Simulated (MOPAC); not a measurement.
# PM6-D3H4 run of CH5B2N (SMILES BB1CN1)

What is the adiabatic ionisation energy of CH5B2N at PM6-D3H4? 

The results are computed with MOPAC 23.2.5.

11 further runs of the same task are left out: 1 that didn't finish, 10 set aside as unsound or not needed.

## (1) The system as given

The species is CH5B2N (9 atoms), meant as a singlet with charge 0. As SMILES, `BB1CN1`. All atoms were displaced at random from a relaxed shape. The run starts from this shape.

Bond lengths: B1–B2 1.643 Å, B2–C3 1.574 Å, B2–N4 1.354 Å, C3–N4 1.422 Å, B1–H5 1.169 Å, B1–H6 1.190 Å, C3–H7 1.096 Å, C3–H8 1.106 Å, N4–H9 1.002 Å. Some angles: B1–B2–C3 147.7°, B1–B2–N4 154.5°, C3–B2–N4 57.5°, B2–C3–N4 53.5°, B2–N4–C3 69.0°, B2–B1–H5 121.3°, B2–B1–H6 121.5°, B2–C3–H7 122.7°, B2–C3–H8 118.6°, N4–C3–H7 118.3°.

## (2) A geometry optimisation at PM6-D3H4

job.mop reads:

```
GNORM=0.05 BONDS MULLIK DISP CYCLES=300 PM6-D3H4 THREADS=1 AUX(PRECISION=6)
CH5B2N, PM6-D3H4
BB1CN1
B -0.732411 1 1.347729 1 -0.996528 1
B -0.167568 1 0.197176 1 0.031761 1
C 0.563372 1 -1.184890 1 0.210172 1
N 0.150219 1 -0.305588 1 1.248546 1
H -0.007816 1 2.091842 1 -1.533844 1
H -1.876148 1 1.380885 1 -1.324405 1
H 0.047053 1 -2.145752 1 0.107657 1
H 1.646213 1 -1.243096 1 -0.007588 1
H 0.429399 1 -0.128986 1 2.194121 1
```

On the command line:

```
$ mopac job.mop
```

job.out:

```text
MOPAC v23.2.5
PM6-D3H4 CALCULATION RESULTS
[...]
 *  GNORM      - EXIT WHEN GRADIENT NORM DROPS BELOW 0.050
[...]
           Empirical Formula: C H5 N B2  =     9 atoms
      MOLECULAR POINT GROUP   :   C1
[...]
 CYCLE:     1 TIME:   0.000 TIME LEFT:  2.00D  GRAD.:   132.162 HEAT:  64.59106
[...]
 CYCLE:    38 TIME:   0.000 TIME LEFT:  2.00D  GRAD.:     0.032 HEAT:  58.95903
[...]
     SCF FIELD WAS ACHIEVED
[...]
                              SUM =         58.95903 KCAL/MOL = FINAL HEAT OF FORMATION
          TOTAL ENERGY            =       -478.32335 EV
          ELECTRONIC ENERGY       =      -1511.56601 EV
          CORE-CORE REPULSION     =       1033.24266 EV
          COSMO AREA              =        104.91 SQUARE ANGSTROMS
          COSMO VOLUME            =         87.11 CUBIC ANGSTROMS
          GRADIENT NORM           =          0.03224          =       0.01075 PER ATOM
          IONIZATION POTENTIAL    =          9.661743 EV
          HOMO LUMO ENERGIES (EV) =         -9.662 -0.249
          NO. OF FILLED LEVELS    =         10
          MOLECULAR WEIGHT        =         52.6772         POINT GROUP:  Cs
[...]
                             CARTESIAN COORDINATES
   1    B       -0.739223048     1.318100940    -1.013942521
   2    B       -0.148554549     0.267991304     0.043637199
   3    C        0.560439530    -1.189982414     0.177416912
   4    N        0.195510429    -0.239133459     1.255003541
   5    H        0.028814127     2.101552616    -1.454648700
   6    H       -1.880845891     1.189932790    -1.293408846
   7    H       -0.026270379    -2.109723584     0.099819478
   8    H        1.624794708    -1.319244413    -0.038631832
   9    H        0.293532672    -0.272663981     2.229949008
           Empirical Formula: C H5 N B2  =     9 atoms
      MOLECULAR POINT GROUP   :   Cs
[...]
              NET ATOMIC CHARGES AND DIPOLE CONTRIBUTIONS
  ATOM NO.   TYPE          CHARGE      No. of ELECS.   s-Pop       p-Pop
    1          B           0.150538        2.8495     1.14401     1.70545
    2          B          -0.101769        3.1018     1.15157     1.95020
    3          C          -0.366699        4.3667     1.09906     3.26764
    4          N          -0.324896        5.3249     1.44948     3.87541
    5          H           0.043581        0.9564     0.95642
    6          H           0.043569        0.9564     0.95643
    7          H           0.145356        0.8546     0.85464
    8          H           0.145337        0.8547     0.85466
    9          H           0.264982        0.7350     0.73502
 DIPOLE           X         Y         Z       TOTAL
 POINT-CHG.    -0.652     1.239    -0.720     1.574
 HYBRID         0.562    -0.912     1.503     1.845
 SUM           -0.090     0.328     0.783     0.854
[...]
 * JOB ENDED NORMALLY *
[...]
```

It took 0.06 s on 1 thread of Intel Xeon 6975P-C (Granite Rapids), shared host.

Step by step:

| step | energy from the first frame kept (eV) | largest force (eV/Å) |
| --- | --- | --- |
| 0 | 0.0000 | 3.3968 |
| 2 | -0.1521 | 0.9113 |
| 4 | -0.2003 | 0.3835 |
| 6 | -0.2136 | 0.1513 |
| 8 | -0.2178 | 0.1205 |
| 10 | -0.2225 | 0.0966 |
| 12 | -0.2301 | 0.0857 |
| 14 | -0.2351 | 0.0538 |
| 16 | -0.2392 | 0.0357 |
| 18 | -0.2408 | 0.0214 |
| 20 | -0.2420 | 0.0317 |
| 22 | -0.2432 | 0.0353 |
| 24 | -0.2434 | 0.0171 |
| 26 | -0.2439 | 0.0239 |
| 28 | -0.2441 | 0.0089 |
| 30 | -0.2441 | 0.0044 |
| 32 | -0.2442 | 0.0144 |
| 34 | -0.2442 | 0.0034 |
| 36 | -0.2442 | 0.0017 |
| 37 | -0.2442 | 0.0007 |

After the run. Bond lengths: B1–B2 1.603 Å, B2–C3 1.627 Å, B2–N4 1.358 Å, C3–N4 1.483 Å, B1–H5 1.182 Å, B1–H6 1.182 Å, C3–H7 1.094 Å, C3–H8 1.094 Å, N4–H9 0.980 Å. Some angles: B1–B2–C3 143.3°, B1–B2–N4 157.9°, C3–B2–N4 58.8°, B2–C3–N4 51.5°, B2–N4–C3 69.7°, B2–B1–H5 116.1°, B2–B1–H6 116.1°, B2–C3–H7 120.9°, B2–C3–H8 120.9°, N4–C3–H7 117.3°.

## (3) The doublet cation: a geometry optimisation at PM6-D3H4

calc.mop reads:

```
CHARGE=1 DOUBLET CYCLES=300 DISP UHF GNORM=0.05 PM6-D3H4 AUX(PRECISION=9) THREADS=1
job CH5B2N

B     -0.739223 1     1.318101 1    -1.013943 1
B     -0.148555 1     0.267991 1     0.043637 1
C      0.560440 1    -1.189982 1     0.177417 1
N      0.195510 1    -0.239133 1     1.255004 1
H      0.028814 1     2.101553 1    -1.454649 1
H     -1.880846 1     1.189933 1    -1.293409 1
H     -0.026270 1    -2.109724 1     0.099819 1
H      1.624795 1    -1.319244 1    -0.038632 1
H      0.293533 1    -0.272664 1     2.229949 1
```

On the command line:

```
$ mopac calc.mop
```

calc.out, shortened:

```text
MOPAC v23.2.5
PM6-D3H4 CALCULATION RESULTS
[...]
 *  GNORM      - EXIT WHEN GRADIENT NORM DROPS BELOW 0.050
[...]
           Empirical Formula: C H5 N B2  =     9 atoms
      MOLECULAR POINT GROUP   :   Cs
[...]
 CYCLE:     1 TIME:   0.008 TIME LEFT:  2.00D  GRAD.:   146.277 HEAT:  273.8608
[...]
 CYCLE:    83 TIME:   0.000 TIME LEFT:  2.00D  GRAD.:     0.039 HEAT:  228.3107
[...]
     SCF FIELD WAS ACHIEVED
[...]
                              SUM =        228.31074 KCAL/MOL = FINAL HEAT OF FORMATION
          TOTAL ENERGY            =       -470.96648 EV
          ELECTRONIC ENERGY       =      -1466.50875 EV
          CORE-CORE REPULSION     =        995.54227 EV
          COSMO AREA              =        110.50 SQUARE ANGSTROMS
          COSMO VOLUME            =         92.60 CUBIC ANGSTROMS
          GRADIENT NORM           =          0.03850          =       0.01283 PER ATOM
          IONIZATION POTENTIAL    =         13.904185 EV
          ALPHA SOMO LUMO (EV)    =        -13.904 -5.912
          BETA  SOMO LUMO (EV)    =        -16.382 -6.190
          NO. OF ALPHA ELECTRONS  =         10
          NO. OF BETA  ELECTRONS  =          9
          MOLECULAR WEIGHT        =         52.6772         POINT GROUP:  Cs
[...]
                             CARTESIAN COORDINATES
[...]
              NET ATOMIC CHARGES AND DIPOLE CONTRIBUTIONS
  ATOM NO.   TYPE          CHARGE      No. of ELECS.   s-Pop       p-Pop
    1          B           0.310828        2.6892     1.16482     1.52435
    2          B           0.354187        2.6458     1.31603     1.32978
    3          C          -0.244431        4.2444     1.14930     3.09513
    4          N          -0.270922        5.2709     1.44304     3.82788
    5          H           0.071087        0.9289     0.92891
    6          H           0.070279        0.9297     0.92972
    7          H           0.210960        0.7890     0.78904
    8          H           0.192993        0.8070     0.80701
    9          H           0.305018        0.6950     0.69498
 DIPOLE           X         Y         Z       TOTAL
 POINT-CHG.    -1.219     2.851    -1.386     3.396
 HYBRID         0.590    -0.852     1.371     1.719
 SUM           -0.630     1.998    -0.015     2.095
[...]
                    (S**2)  =    0.759689
[...]
 * JOB ENDED NORMALLY *
[...]
```

Wall time 0.12 s (1 thread of Intel Xeon 6975P-C (Granite Rapids), shared host).

The path in brief:

| step | energy from the first frame kept (eV) | largest force (eV/Å) |
| --- | --- | --- |
| 0 | 0.0000 | 4.3373 |
| 4 | -1.1115 | 2.6539 |
| 8 | -1.4390 | 0.5095 |
| 12 | -1.4832 | 0.2213 |
| 16 | -1.5474 | 0.2413 |
| 20 | -1.5639 | 0.0505 |
| 24 | -1.5751 | 0.2792 |
| 28 | -1.6376 | 0.7829 |
| 32 | -1.7261 | 0.5277 |
| 36 | -1.7798 | 0.6693 |
| 40 | -1.8432 | 0.5299 |
| 44 | -1.9092 | 0.3646 |
| 48 | -1.9396 | 0.2689 |
| 52 | -1.9559 | 0.1407 |
| 56 | -1.9650 | 0.1053 |
| 60 | -1.9696 | 0.1326 |
| 64 | -1.9723 | 0.0343 |
| 68 | -1.9737 | 0.0410 |
| 72 | -1.9749 | 0.0450 |
| 76 | -1.9752 | 0.0116 |
| 80 | -1.9752 | 0.0021 |
| 82 | -1.9752 | 0.0008 |

After the run. Bond lengths: B1–B2 1.643 Å, B2–N4 1.363 Å, C3–N4 1.397 Å, B1–H5 1.182 Å, B1–H6 1.182 Å, C3–H7 1.092 Å, C3–H8 1.087 Å, N4–H9 1.033 Å. Angles: B1–B2–N4 179.8°, B2–N4–C3 120.9°, B2–B1–H5 112.5°, B2–B1–H6 111.6°, B2–N4–H9 122.5°, C3–N4–H9 116.7°, N4–C3–H7 119.5°, N4–C3–H8 121.1°, H5–B1–H6 136.0°, H7–C3–H8 119.5°.

## (4) Results

Level: PM6-D3H4.

| quantity | value |
| --- | --- |
| run 1, PM6-D3H4: total energy at the end | -17.57806 Eh |
| run 1, PM6-D3H4: dipole moment | 0.85 D |
| run 1, PM6-D3H4: HOMO energy | -9.66 eV |
| run 1, PM6-D3H4: LUMO energy | -0.25 eV |
| run 1, PM6-D3H4: HOMO–LUMO gap | 9.41 eV |
| run 1, PM6-D3H4: dispersion energy | -1.73 kJ/mol |
| run 1, PM6-D3H4: heat of formation | 59.0 kcal/mol |
| doublet cation: total energy at the end | -17.30770 Eh |
| doublet cation: HOMO energy (over α and β) | -13.90 eV |
| doublet cation: LUMO energy (over α and β) | -6.19 eV |
| doublet cation: dispersion energy | -1.81 kJ/mol |
| doublet cation: heat of formation | 228.3 kcal/mol |
| doublet cation: ⟨S²⟩ | 0.760 |
| adiabatic ionisation energy (to the doublet cation, no zero-point term) | 7.344 eV |

In words: The adiabatic ionisation energy (to the doublet cation, no zero-point term) is 7.34 eV (169 kcal/mol). The second species lost a bond as it relaxed, so this leads to another structure. The optimisation (run 1, PM6-D3H4) took 37 steps and changed the energy by -0.244 eV. The optimisation (doublet cation) took 82 steps and changed the energy by -1.975 eV. Bonds broke or formed on the way.
